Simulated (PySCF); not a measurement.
# HgSb (quartet) at other levels of theory, part 3 of 4

PySCF 2.14.0; each run moves one setting of the base script, with the edits that it forces.

### Step 5. CASSCF (ROHF)

Edit 3 changes step after the SCF: mp2 → casscf; SCF type: UHF → ROHF; active space: none → 7 electrons in 6 orbitals.

Input file input.py:

```python
from pyscf import gto, scf, mcscf

mol = gto.M(
    atom='Hg 0 0 0; Sb 0 0 2.603',
    basis='def2-svpd',
    ecp={'Hg': 'def2-svpd', 'Sb': 'def2-svpd'},
    charge=0,
    spin=3,
    verbose=4,
)
mf = scf.ROHF(mol)
mf.kernel()
mc = mcscf.CASSCF(mf, 6, 7)
mc.kernel()
mc.analyze()
mf.dip_moment()
print('orbital energies (hartree):', mf.mo_energy[..., max(0, mol.nelec[1]-3):mol.nelec[0]+3].round(4))
```

On the command line:

```sh
> python input.py
```

What it wrote:

```text
[lines on the frontier levels of each cycle are left out]
[... 36 set-up lines left out, the same as in an earlier log ...]
init E= -353.258943939891
cycle= 1 E= -390.890581968671  delta_E= -37.6  |g|= 1.97  |ddm|= 13.3
cycle= 2 E= -391.472725837085  delta_E= -0.582  |g|= 1.16  |ddm|= 4.79
cycle= 3 E= -391.771767217886  delta_E= -0.299  |g|= 0.171  |ddm|= 2.33
cycle= 4 E= -391.777773079584  delta_E= -0.00601  |g|= 0.0544  |ddm|= 0.279
cycle= 5 E= -391.778431228591  delta_E= -0.000658  |g|= 0.0105  |ddm|= 0.08
cycle= 6 E= -391.778513493806  delta_E= -8.23e-05  |g|= 0.0046  |ddm|= 0.0319
cycle= 7 E= -391.778547316345  delta_E= -3.38e-05  |g|= 0.00194  |ddm|= 0.02
cycle= 8 E= -391.778561407098  delta_E= -1.41e-05  |g|= 0.00123  |ddm|= 0.0131
cycle= 9 E= -391.778571250033  delta_E= -9.84e-06  |g|= 0.000686  |ddm|= 0.016
cycle= 10 E= -391.77857367068  delta_E= -2.42e-06  |g|= 0.000105  |ddm|= 0.0108
cycle= 11 E= -391.77857371428  delta_E= -4.36e-08  |g|= 1.77e-05  |ddm|= 0.00134
cycle= 12 E= -391.778573715023  delta_E= -7.43e-10  |g|= 6.68e-06  |ddm|= 0.000117
Extra cycle  E= -391.778573715066  delta_E= -4.37e-11  |g|= 3.79e-06  |ddm|= 1.48e-05
converged SCF energy = -391.778573715066

******** <class 'pyscf.mcscf.mc1step.CASSCF'> ********
CAS (5e+2e, 6o), ncore = 18, nvir = 43
max_cycle_macro = 50
max_cycle_micro = 4
conv_tol = 1e-07
conv_tol_grad = None
orbital rotation max_stepsize = 0.02
orbital rotation threshold for CI restart = 0.01
augmented hessian ah_max_cycle = 30
augmented hessian ah_conv_tol = 1e-12
augmented hessian ah_linear dependence = 1e-14
augmented hessian ah_level shift = 1e-08
augmented hessian ah_start_tol = 2.5
augmented hessian ah_start_cycle = 3
augmented hessian ah_grad_trust_region = 3
kf_trust_region = 3
kf_interval = 4
ci_response_space = 4
ci_grad_trust_region = 3
with_dep4 0
natorb = False
canonicalization = True
sorting_mo_energy = False
ao2mo_level = 2
internal_rotation = False
******** <class 'pyscf.fci.direct_spin1.FCISolver'> ********
max. cycles = 50
conv_tol = 1e-08
davidson only = False
linear dependence = 1e-12
level shift = 0.001
max iter space = 12
nroots = 1
pspace_size = 400
spin = None
CASCI E = -391.782520504069  S^2 = 3.7500000
Set conv_tol_grad to 0.000316228
macro iter   1 ( 21 JK    4 micro), CASSCF E = -391.786541656019  dE = -4.02115195e-03  S^2 = 3.7500000
               |grad[o]|=0.00995  |grad[c]|=0.0158  |ddm|=0.025  |maxRot[o]|=0.257
macro iter   2 ( 21 JK    4 micro), CASSCF E = -391.788005885513  dE = -1.46422949e-03  S^2 = 3.7500000
               |grad[o]|=0.0114  |grad[c]|=0.00604  |ddm|=0.0213  |maxRot[o]|=0.166
macro iter   3 ( 21 JK    4 micro), CASSCF E = -391.788253545321  dE = -2.47659808e-04  S^2 = 3.7500000
               |grad[o]|=0.00638  |grad[c]|=0.00415  |ddm|=0.0069  |maxRot[o]|=0.0484
macro iter   4 ( 21 JK    4 micro), CASSCF E = -391.788319787020  dE = -6.62416988e-05  S^2 = 3.7500000
               |grad[o]|=0.00414  |grad[c]|=0.00555  |ddm|=0.0051  |maxRot[o]|=0.0255
macro iter   5 (  7 JK    2 micro), CASSCF E = -391.788399937398  dE = -8.01503781e-05  S^2 = 3.7500000
               |grad[o]|=0.00311  |grad[c]|=0.0029  |ddm|=0.0046  |maxRot[o]|=0.0658
macro iter   6 ( 21 JK    4 micro), CASSCF E = -391.788430621745  dE = -3.06843471e-05  S^2 = 3.7500000
               |grad[o]|=0.00262  |grad[c]|=0.00251  |ddm|=0.00101  |maxRot[o]|=0.103
macro iter   7 (  7 JK    2 micro), CASSCF E = -391.788489801797  dE = -5.91800520e-05  S^2 = 3.7500000
               |grad[o]|=0.00207  |grad[c]|=0.00126  |ddm|=0.00295  |maxRot[o]|=0.0699
macro iter   8 (  7 JK    2 micro), CASSCF E = -391.788541421120  dE = -5.16193226e-05  S^2 = 3.7500000
               |grad[o]|=0.00158  |grad[c]|=0.000315  |ddm|=0.00156  |maxRot[o]|=0.0699
macro iter   9 (  7 JK    2 micro), CASSCF E = -391.788593367660  dE = -5.19465403e-05  S^2 = 3.7500000
               |grad[o]|=0.00143  |grad[c]|=0.000459  |ddm|=0.000902  |maxRot[o]|=0.0699
macro iter  10 (  7 JK    2 micro), CASSCF E = -391.788645735497  dE = -5.23678367e-05  S^2 = 3.7500000
               |grad[o]|=0.00131  |grad[c]|=0.000581  |ddm|=0.000463  |maxRot[o]|=0.0699
macro iter  11 (  7 JK    2 micro), CASSCF E = -391.788697499747  dE = -5.17642507e-05  S^2 = 3.7500000
               |grad[o]|=0.0012  |grad[c]|=0.000564  |ddm|=0.000442  |maxRot[o]|=0.0699
macro iter  12 (  7 JK    2 micro), CASSCF E = -391.788747094988  dE = -4.95952406e-05  S^2 = 3.7500000
               |grad[o]|=0.00109  |grad[c]|=0.000441  |ddm|=0.000704  |maxRot[o]|=0.0699
macro iter  13 (  7 JK    2 micro), CASSCF E = -391.788792835374  dE = -4.57403864e-05  S^2 = 3.7500000
               |grad[o]|=0.000974  |grad[c]|=0.000254  |ddm|=0.001  |maxRot[o]|=0.0699
macro iter  14 (  7 JK    2 micro), CASSCF E = -391.788833152952  dE = -4.03175781e-05  S^2 = 3.7500000
               |grad[o]|=0.000843  |grad[c]|=0.000281  |ddm|=0.00113  |maxRot[o]|=0.0699
macro iter  15 (  7 JK    2 micro), CASSCF E = -391.788866747147  dE = -3.35941948e-05  S^2 = 3.7500000
               |grad[o]|=0.000704  |grad[c]|=0.000582  |ddm|=0.00111  |maxRot[o]|=0.0699
macro iter  16 (  7 JK    2 micro), CASSCF E = -391.788892637163  dE = -2.58900156e-05  S^2 = 3.7500000
               |grad[o]|=0.000548  |grad[c]|=0.000935  |ddm|=0.00104  |maxRot[o]|=0.0699
macro iter  17 (  7 JK    2 micro), CASSCF E = -391.788910169326  dE = -1.75321629e-05  S^2 = 3.7500000
               |grad[o]|=0.000386  |grad[c]|=0.0013  |ddm|=0.000875  |maxRot[o]|=0.0699
macro iter  18 (  6 JK    2 micro), CASSCF E = -391.788917401292  dE = -7.23196609e-06  S^2 = 3.7500000
               |grad[o]|=0.000225  |grad[c]|=0.000869  |ddm|=0.000349  |maxRot[o]|= 0.05
macro iter  19 (  4 JK    1 micro), CASSCF E = -391.788919916405  dE = -2.51511284e-06  S^2 = 3.7500000
               |grad[o]|=0.000125  |grad[c]|=0.000927  |ddm|=0.000181  |maxRot[o]|=0.0373
macro iter  20 (  3 JK    1 micro), CASSCF E = -391.788920207665  dE = -2.91260449e-07  S^2 = 3.7500000
               |grad[o]|=6.85e-05  |grad[c]|=0.000267  |ddm|=0.00011  |maxRot[o]|=0.0113
macro iter  21 (  3 JK    1 micro), CASSCF E = -391.788920251415  dE = -4.37499352e-08  S^2 = 3.7500000
               |grad[o]|=3.38e-05  |grad[c]|=0.000107  |ddm|=6.66e-05  |maxRot[o]|=0.00353
1-step CASSCF converged in  21 macro (205 JK  49 micro) steps
CASSCF canonicalization
Density matrix diagonal elements [1.99635276 1.97857669 1.00037526 1.00012434 1.00001461 0.02455634]
CASSCF energy = -391.788920251415
CASCI E = -391.788920251415  E(CI) = -8.26861405520111  S^2 = 3.7500000
Natural occ [1.99870739 1.97749228 1.00056227 1.         0.99874439 0.02449368]
Natural orbital (expansion on meta-Lowdin AOs) in CAS space
               #1        #2        #3        #4        #5
0 Hg 5s          0.00151   0.02269   0.00000   0.00000   0.00979
0 Hg 6s         -0.02735   0.81352   0.00000   0.00000   0.37579
0 Hg 7s          0.01729   0.02427   0.00000   0.00000   0.01687
0 Hg 8s          0.00186   0.01641   0.00000   0.00000   0.05070
0 Hg 9s          0.00265   0.00289  -0.00000   0.00000  -0.01420
0 Hg 10s        -0.00049  -0.06956   0.00000  -0.00000  -0.00633
0 Hg 5px         0.00000   0.00000  -0.01113   0.00139   0.00000
0 Hg 5py         0.00000  -0.00000  -0.00137  -0.01123   0.00000
0 Hg 5pz         0.01375   0.05841  -0.00000  -0.00000  -0.12429
0 Hg 6px         0.00000  -0.00000   0.02174  -0.00231  -0.00000
0 Hg 6py         0.00000  -0.00000   0.00294   0.02074  -0.00000
0 Hg 6pz        -0.04468   0.00721  -0.00000  -0.00000  -0.05092
0 Hg 7px         0.00000   0.00000   0.00409  -0.00092  -0.00000
0 Hg 7py        -0.00000   0.00000   0.00023   0.00520  -0.00000
0 Hg 7pz        -0.02033  -0.05246   0.00000   0.00000   0.08737
0 Hg 8px         0.00000  -0.00000  -0.23022   0.02709   0.00000
0 Hg 8py         0.00000  -0.00000  -0.02817  -0.21728   0.00000
0 Hg 8pz        -0.01804   0.18082  -0.00000  -0.00000  -0.52302
0 Hg 5dxy       -0.17007   0.26324  -0.00000  -0.00000  -0.16858
0 Hg 5dyz       -0.00000   0.00000   0.15900  -0.01965  -0.00000
0 Hg 5dz^2      -0.06958   0.32391  -0.00000  -0.00000  -0.00166
0 Hg 5dxz        0.01761  -0.08152   0.00000  -0.00000   0.00041
0 Hg 5dx2-y2     0.00000  -0.00000  -0.01950  -0.15802   0.00000
0 Hg 6dxy        0.04462  -0.07085   0.00000   0.00000   0.04737
0 Hg 6dyz        0.00000  -0.00000   0.04166  -0.00511  -0.00000
0 Hg 6dz^2       0.04028  -0.19531  -0.00000   0.00000  -0.00376
0 Hg 6dxz       -0.01016   0.04910  -0.00000  -0.00000   0.00097
0 Hg 6dx2-y2    -0.00000  -0.00000   0.00571   0.04744  -0.00000
0 Hg 5f-3       -0.00003   0.00015   0.00000  -0.00000   0.00002
0 Hg 5f-2       -0.00000   0.00000  -0.00224  -0.01878   0.00000
0 Hg 5f-1        0.00234  -0.01283   0.00000   0.00000   0.02033
0 Hg 5f+0        0.00000  -0.00000  -0.01818   0.00233   0.00000
0 Hg 5f+1       -0.00020   0.00057  -0.00000  -0.00000   0.00010
0 Hg 5f+2       -0.00000   0.00000  -0.00057  -0.00001   0.00000
0 Hg 5f+3       -0.00000  -0.00000   0.00022  -0.00002  -0.00000
1 Sb 4s         -0.02984  -0.00163  -0.00000  -0.00000  -0.00416
1 Sb 5s         -0.95781  -0.07671  -0.00000  -0.00000  -0.07794
1 Sb 6s         -0.01116   0.08304  -0.00000  -0.00000  -0.06797
1 Sb 7s          0.08514   0.02004  -0.00000  -0.00000  -0.07172
1 Sb 8s          0.05691  -0.00892   0.00000   0.00000   0.06737
1 Sb 4px        -0.00191  -0.04518  -0.00000  -0.00000  -0.00423
1 Sb 4py        -0.00000  -0.00000   0.10348  -0.01278  -0.00000
1 Sb 4pz        -0.00000  -0.00000   0.01278   0.10348  -0.00000
1 Sb 5px        -0.04012  -0.08958   0.00000   0.00000   0.18287
1 Sb 5py        -0.00000   0.00000  -0.04085   0.00504   0.00000
1 Sb 5pz        -0.00000  -0.00000  -0.00505  -0.04081   0.00000
1 Sb 6px        -0.03648  -0.08542   0.00000   0.00000   0.15216
1 Sb 6py         0.00000  -0.00000   0.94397  -0.11690  -0.00000
[... 84 lines left out ...]
1 Sb 6dz^2      -0.17587
1 Sb 6dxz        0.00000
1 Sb 6dx2-y2     0.00000
<mo_coeff-mcscf|mo_coeff-hf>  1      1        0.99999734
<mo_coeff-mcscf|mo_coeff-hf>  2      2        0.99999931
<mo_coeff-mcscf|mo_coeff-hf>  3      3        0.79840253
<mo_coeff-mcscf|mo_coeff-hf>  3      4       -0.60212405
<mo_coeff-mcscf|mo_coeff-hf>  4      3        0.60212405
<mo_coeff-mcscf|mo_coeff-hf>  4      4        0.79840253
<mo_coeff-mcscf|mo_coeff-hf>  5      5        0.99997699
<mo_coeff-mcscf|mo_coeff-hf>  6      6        0.99958384
<mo_coeff-mcscf|mo_coeff-hf>  7      7        0.91670776
<mo_coeff-mcscf|mo_coeff-hf>  8      8        0.91670663
<mo_coeff-mcscf|mo_coeff-hf>  9      11       0.92507662
<mo_coeff-mcscf|mo_coeff-hf>  10     10       0.97988705
<mo_coeff-mcscf|mo_coeff-hf>  11     13       0.92310665
<mo_coeff-mcscf|mo_coeff-hf>  12     12       0.92310662
<mo_coeff-mcscf|mo_coeff-hf>  13     9        0.90294199
<mo_coeff-mcscf|mo_coeff-hf>  14     14       0.80173811
<mo_coeff-mcscf|mo_coeff-hf>  14     19       0.55059197
<mo_coeff-mcscf|mo_coeff-hf>  15     15       0.93249622
<mo_coeff-mcscf|mo_coeff-hf>  16     16       0.93249581
<mo_coeff-mcscf|mo_coeff-hf>  17     17       0.80555150
<mo_coeff-mcscf|mo_coeff-hf>  17     18      -0.59252569
<mo_coeff-mcscf|mo_coeff-hf>  18     17       0.53043635
<mo_coeff-mcscf|mo_coeff-hf>  18     18       0.72114662
<mo_coeff-mcscf|mo_coeff-hf>  19     14      -0.51733337
<mo_coeff-mcscf|mo_coeff-hf>  19     19       0.82532178
<mo_coeff-mcscf|mo_coeff-hf>  20     20       0.91734456
<mo_coeff-mcscf|mo_coeff-hf>  21     21       0.99998941
<mo_coeff-mcscf|mo_coeff-hf>  22     22       0.99998779
<mo_coeff-mcscf|mo_coeff-hf>  23     23       0.99947325
<mo_coeff-mcscf|mo_coeff-hf>  24     24       0.81921274
<mo_coeff-mcscf|mo_coeff-hf>  24     35       0.48798556
<mo_coeff-mcscf|mo_coeff-hf>  25     25       0.99998129
<mo_coeff-mcscf|mo_coeff-hf>  26     26       0.99995499
<mo_coeff-mcscf|mo_coeff-hf>  27     27       0.99985354
<mo_coeff-mcscf|mo_coeff-hf>  28     29       0.99047899
<mo_coeff-mcscf|mo_coeff-hf>  29     28       0.99044682
<mo_coeff-mcscf|mo_coeff-hf>  30     30       0.99975659
<mo_coeff-mcscf|mo_coeff-hf>  31     31       0.99569767
<mo_coeff-mcscf|mo_coeff-hf>  32     32       0.99503372
<mo_coeff-mcscf|mo_coeff-hf>  33     33       0.99993233
<mo_coeff-mcscf|mo_coeff-hf>  34     24      -0.54641085
<mo_coeff-mcscf|mo_coeff-hf>  34     35       0.79799908
<mo_coeff-mcscf|mo_coeff-hf>  35     34       0.97293300
<mo_coeff-mcscf|mo_coeff-hf>  36     36       0.99995464
<mo_coeff-mcscf|mo_coeff-hf>  37     38       0.95759234
<mo_coeff-mcscf|mo_coeff-hf>  38     37       0.99116687
<mo_coeff-mcscf|mo_coeff-hf>  39     39       0.99996676
<mo_coeff-mcscf|mo_coeff-hf>  40     40       0.99994347
<mo_coeff-mcscf|mo_coeff-hf>  41     44       0.95325330
<mo_coeff-mcscf|mo_coeff-hf>  42     43       0.95674463
<mo_coeff-mcscf|mo_coeff-hf>  43     42       0.99891251
<mo_coeff-mcscf|mo_coeff-hf>  44     41       0.99887363
<mo_coeff-mcscf|mo_coeff-hf>  45     46       0.93822733
<mo_coeff-mcscf|mo_coeff-hf>  46     45       0.93822526
<mo_coeff-mcscf|mo_coeff-hf>  47     47       0.99995759
<mo_coeff-mcscf|mo_coeff-hf>  48     48       0.93704733
<mo_coeff-mcscf|mo_coeff-hf>  49     49       0.93689535
<mo_coeff-mcscf|mo_coeff-hf>  50     50       0.99997016
<mo_coeff-mcscf|mo_coeff-hf>  51     54       0.78814511
<mo_coeff-mcscf|mo_coeff-hf>  51     59       0.55178913
<mo_coeff-mcscf|mo_coeff-hf>  52     51       0.97026077
<mo_coeff-mcscf|mo_coeff-hf>  53     52       0.97025164
<mo_coeff-mcscf|mo_coeff-hf>  54     53       0.97393866
<mo_coeff-mcscf|mo_coeff-hf>  55     55       0.85829650
<mo_coeff-mcscf|mo_coeff-hf>  55     56       0.51306458
<mo_coeff-mcscf|mo_coeff-hf>  56     55      -0.50577255
<mo_coeff-mcscf|mo_coeff-hf>  56     56       0.84609563
<mo_coeff-mcscf|mo_coeff-hf>  57     54      -0.54375474
<mo_coeff-mcscf|mo_coeff-hf>  57     59       0.80888713
<mo_coeff-mcscf|mo_coeff-hf>  58     57       0.99999117
<mo_coeff-mcscf|mo_coeff-hf>  59     58       0.99350776
<mo_coeff-mcscf|mo_coeff-hf>  60     60       0.99998710
<mo_coeff-mcscf|mo_coeff-hf>  61     61       0.99999948
<mo_coeff-mcscf|mo_coeff-hf>  62     63       0.96230754
<mo_coeff-mcscf|mo_coeff-hf>  63     62       0.96230753
<mo_coeff-mcscf|mo_coeff-hf>  64     64       1.00000000
<mo_coeff-mcscf|mo_coeff-hf>  65     65       1.00000000
<mo_coeff-mcscf|mo_coeff-hf>  66     66       1.00000000
<mo_coeff-mcscf|mo_coeff-hf>  67     67       1.00000000
** Largest CI components **
  [alpha occ-orbitals] [beta occ-orbitals]            CI coefficient
  [0 1 2 3 4]          [0 1]                           0.992324904247
 ** Mulliken pop on meta-lowdin orthogonal AOs  **
 ** Mulliken pop  **
pop of  0 Hg 5s           1.78039
pop of  0 Hg 6s           1.80186
pop of  0 Hg 7s           0.01256
pop of  0 Hg 8s           0.04090
pop of  0 Hg 9s           0.00154
pop of  0 Hg 10s          0.17933
pop of  0 Hg 5px          1.09425
pop of  0 Hg 5py          1.09452
pop of  0 Hg 5pz          1.12693
pop of  0 Hg 6px          0.43732
pop of  0 Hg 6py          0.43030
pop of  0 Hg 6pz          0.44889
pop of  0 Hg 7px          0.47546
pop of  0 Hg 7py          0.47226
pop of  0 Hg 7pz          0.44833
pop of  0 Hg 8px          0.08020
pop of  0 Hg 8py          0.05217
pop of  0 Hg 8pz          0.40088
pop of  0 Hg 5dxy         1.47122
pop of  0 Hg 5dyz         1.48081
pop of  0 Hg 5dz^2        1.47547
pop of  0 Hg 5dxz         1.49125
pop of  0 Hg 5dx2-y2      1.49020
pop of  0 Hg 6dxy         0.15120
pop of  0 Hg 6dyz         0.35444
pop of  0 Hg 6dz^2        0.49895
pop of  0 Hg 6dxz         0.49747
pop of  0 Hg 6dx2-y2      0.46875
pop of  0 Hg 5f-3         0.00001
pop of  0 Hg 5f-2         0.00071
pop of  0 Hg 5f-1         0.00192
pop of  0 Hg 5f+0         0.00086
pop of  0 Hg 5f+1         0.00001
pop of  0 Hg 5f+2         0.00021
pop of  0 Hg 5f+3         0.00003
pop of  1 Sb 4s           1.79757
pop of  1 Sb 5s           1.96366
pop of  1 Sb 6s           0.04188
pop of  1 Sb 7s           0.12426
pop of  1 Sb 8s           0.11005
pop of  1 Sb 4px          0.02726
pop of  1 Sb 4py          0.37407
pop of  1 Sb 4pz          0.37405
pop of  1 Sb 5px          1.82267
pop of  1 Sb 5py          1.63833
pop of  1 Sb 5pz          1.63833
pop of  1 Sb 6px          0.20875
pop of  1 Sb 6py          0.96778
pop of  1 Sb 6pz          0.93918
pop of  1 Sb 7px          0.93505
pop of  1 Sb 7py          0.00858
pop of  1 Sb 7pz          0.00281
pop of  1 Sb 4dxy         1.75099
pop of  1 Sb 4dyz         1.75599
pop of  1 Sb 4dz^2        1.75108
pop of  1 Sb 4dxz         1.74908
pop of  1 Sb 4dx2-y2      1.99868
pop of  1 Sb 5dxy         0.10529
pop of  1 Sb 5dyz         0.12081
pop of  1 Sb 5dz^2        0.11032
pop of  1 Sb 5dxz         0.12743
pop of  1 Sb 5dx2-y2      0.00299
pop of  1 Sb 6dxy         0.18080
pop of  1 Sb 6dyz         0.20443
pop of  1 Sb 6dz^2        0.25095
pop of  1 Sb 6dxz         0.14588
pop of  1 Sb 6dx2-y2      0.00940
 ** Mulliken atomic charges  **
charge of    0Hg =      0.23842
charge of    1Sb =     -0.23842
Mulliken spin population analysis on meta-Lowdin AOs:
 ** Mulliken pop on meta-lowdin orthogonal AOs  **
 ** Mulliken pop  **
pop of  0 Hg 5s           0.00009
pop of  0 Hg 6s           0.13727
pop of  0 Hg 7s           0.00028
pop of  0 Hg 8s           0.00255
pop of  0 Hg 9s           0.00020
pop of  0 Hg 10s          0.00005
pop of  0 Hg 5px          0.00013
pop of  0 Hg 5py          0.00013
pop of  0 Hg 5pz          0.01554
pop of  0 Hg 6px          0.00070
pop of  0 Hg 6py          0.00044
pop of  0 Hg 6pz          0.00259
pop of  0 Hg 7px          0.00024
pop of  0 Hg 7py          0.00003
pop of  0 Hg 7pz          0.00770
pop of  0 Hg 8px          0.05289
pop of  0 Hg 8py          0.04799
pop of  0 Hg 8pz          0.27442
pop of  0 Hg 5dxy         0.02942
pop of  0 Hg 5dyz         0.02561
pop of  0 Hg 5dz^2        0.00037
pop of  0 Hg 5dxz         0.00002
pop of  0 Hg 5dx2-y2      0.02535
pop of  0 Hg 6dxy         0.00232
pop of  0 Hg 6dyz         0.00176
pop of  0 Hg 6dz^2        0.00013
pop of  0 Hg 6dxz         0.00001
pop of  0 Hg 6dx2-y2      0.00228
pop of  0 Hg 5f-3         0.00000
pop of  0 Hg 5f-2         0.00036
pop of  0 Hg 5f-1         0.00042
pop of  0 Hg 5f+0         0.00037
pop of  0 Hg 5f+1         0.00000
pop of  0 Hg 5f+2         0.00002
pop of  0 Hg 5f+3         0.00000
pop of  1 Sb 4s           0.00002
pop of  1 Sb 5s           0.00675
pop of  1 Sb 6s           0.00473
pop of  1 Sb 7s           0.00515
pop of  1 Sb 8s           0.00454
pop of  1 Sb 4px          0.00002
pop of  1 Sb 4py          0.01086
pop of  1 Sb 4pz          0.01087
pop of  1 Sb 5px          0.03364
pop of  1 Sb 5py          0.00169
pop of  1 Sb 5pz          0.00169
pop of  1 Sb 6px          0.02333
pop of  1 Sb 6py          0.90453
pop of  1 Sb 6pz          0.91040
pop of  1 Sb 7px          0.44559
pop of  1 Sb 7py          0.00031
pop of  1 Sb 7pz          0.00025
pop of  1 Sb 4dxy         0.00008
pop of  1 Sb 4dyz         0.00009
pop of  1 Sb 4dz^2        0.00007
pop of  1 Sb 4dxz         0.00000
pop of  1 Sb 4dx2-y2      0.00000
pop of  1 Sb 5dxy         0.00004
pop of  1 Sb 5dyz         0.00053
pop of  1 Sb 5dz^2        0.00019
pop of  1 Sb 5dxz         0.00000
pop of  1 Sb 5dx2-y2      0.00000
pop of  1 Sb 6dxy         0.00007
pop of  1 Sb 6dyz         0.00274
pop of  1 Sb 6dz^2        0.00010
pop of  1 Sb 6dxz         0.00001
pop of  1 Sb 6dx2-y2      0.00000
 ** Mulliken atomic charges  **
charge of    0Hg =     19.36830
charge of    1Sb =     20.63170
spop of 0 Hg 5s         0.00009
spop of 0 Hg 6s         0.13727
spop of 0 Hg 7s         0.00028
spop of 0 Hg 8s         0.00255
spop of 0 Hg 9s         0.00020
spop of 0 Hg 10s        0.00005
spop of 0 Hg 5px        0.00013
spop of 0 Hg 5py        0.00013
spop of 0 Hg 5pz        0.01554
spop of 0 Hg 6px        0.00070
spop of 0 Hg 6py        0.00044
spop of 0 Hg 6pz        0.00259
spop of 0 Hg 7px        0.00024
spop of 0 Hg 7py        0.00003
spop of 0 Hg 7pz        0.00770
spop of 0 Hg 8px        0.05289
spop of 0 Hg 8py        0.04799
spop of 0 Hg 8pz        0.27442
spop of 0 Hg 5dxy       0.02942
spop of 0 Hg 5dyz       0.02561
spop of 0 Hg 5dz^2      0.00037
spop of 0 Hg 5dxz       0.00002
spop of 0 Hg 5dx2-y2    0.02535
spop of 0 Hg 6dxy       0.00232
spop of 0 Hg 6dyz       0.00176
spop of 0 Hg 6dz^2      0.00013
spop of 0 Hg 6dxz       0.00001
spop of 0 Hg 6dx2-y2    0.00228
spop of 0 Hg 5f-3       0.00000
spop of 0 Hg 5f-2       0.00036
spop of 0 Hg 5f-1       0.00042
spop of 0 Hg 5f+0       0.00037
spop of 0 Hg 5f+1       0.00000
spop of 0 Hg 5f+2       0.00002
spop of 0 Hg 5f+3       0.00000
spop of 1 Sb 4s         0.00002
spop of 1 Sb 5s         0.00675
spop of 1 Sb 6s         0.00473
spop of 1 Sb 7s         0.00515
spop of 1 Sb 8s         0.00454
spop of 1 Sb 4px        0.00002
spop of 1 Sb 4py        0.01086
spop of 1 Sb 4pz        0.01087
spop of 1 Sb 5px        0.03364
spop of 1 Sb 5py        0.00169
spop of 1 Sb 5pz        0.00169
spop of 1 Sb 6px        0.02333
spop of 1 Sb 6py        0.90453
spop of 1 Sb 6pz        0.91040
spop of 1 Sb 7px        0.44559
spop of 1 Sb 7py        0.00031
spop of 1 Sb 7pz        0.00025
spop of 1 Sb 4dxy       0.00008
spop of 1 Sb 4dyz       0.00009
spop of 1 Sb 4dz^2      0.00007
spop of 1 Sb 4dxz       0.00000
spop of 1 Sb 4dx2-y2    0.00000
spop of 1 Sb 5dxy       0.00004
spop of 1 Sb 5dyz       0.00053
spop of 1 Sb 5dz^2      0.00019
spop of 1 Sb 5dxz       0.00000
spop of 1 Sb 5dx2-y2    0.00000
spop of 1 Sb 6dxy       0.00007
spop of 1 Sb 6dyz       0.00274
spop of 1 Sb 6dz^2      0.00010
spop of 1 Sb 6dxz       0.00001
spop of 1 Sb 6dx2-y2    0.00000
Mulliken atomic spins:
spin of  0Hg =      0.63170
spin of  1Sb =      2.36830
Dipole moment(X, Y, Z, Debye):  0.00000, -0.00000, -0.19767
orbital energies (hartree): [-0.6363 -0.5988 -0.3719 -0.1481 -0.1481 -0.1111  0.0849  0.0849  0.0988]
```

Run time: 18 s. Hardware: 1 thread, shared host.

This run: E(SCF) = -391.778574 Eh (+0.2179 eV from the base), 12 cycles, E(CAS) − E(SCF) = -0.01035 Eh, μ = 0.20 D (of the SCF density).

Natural occupations of the active orbitals: 2.00, 1.98, 1.00, 1.00, 1.00, 0.02. All lie within 0.1 of a whole number.

(Continued in part 4 of 4.)
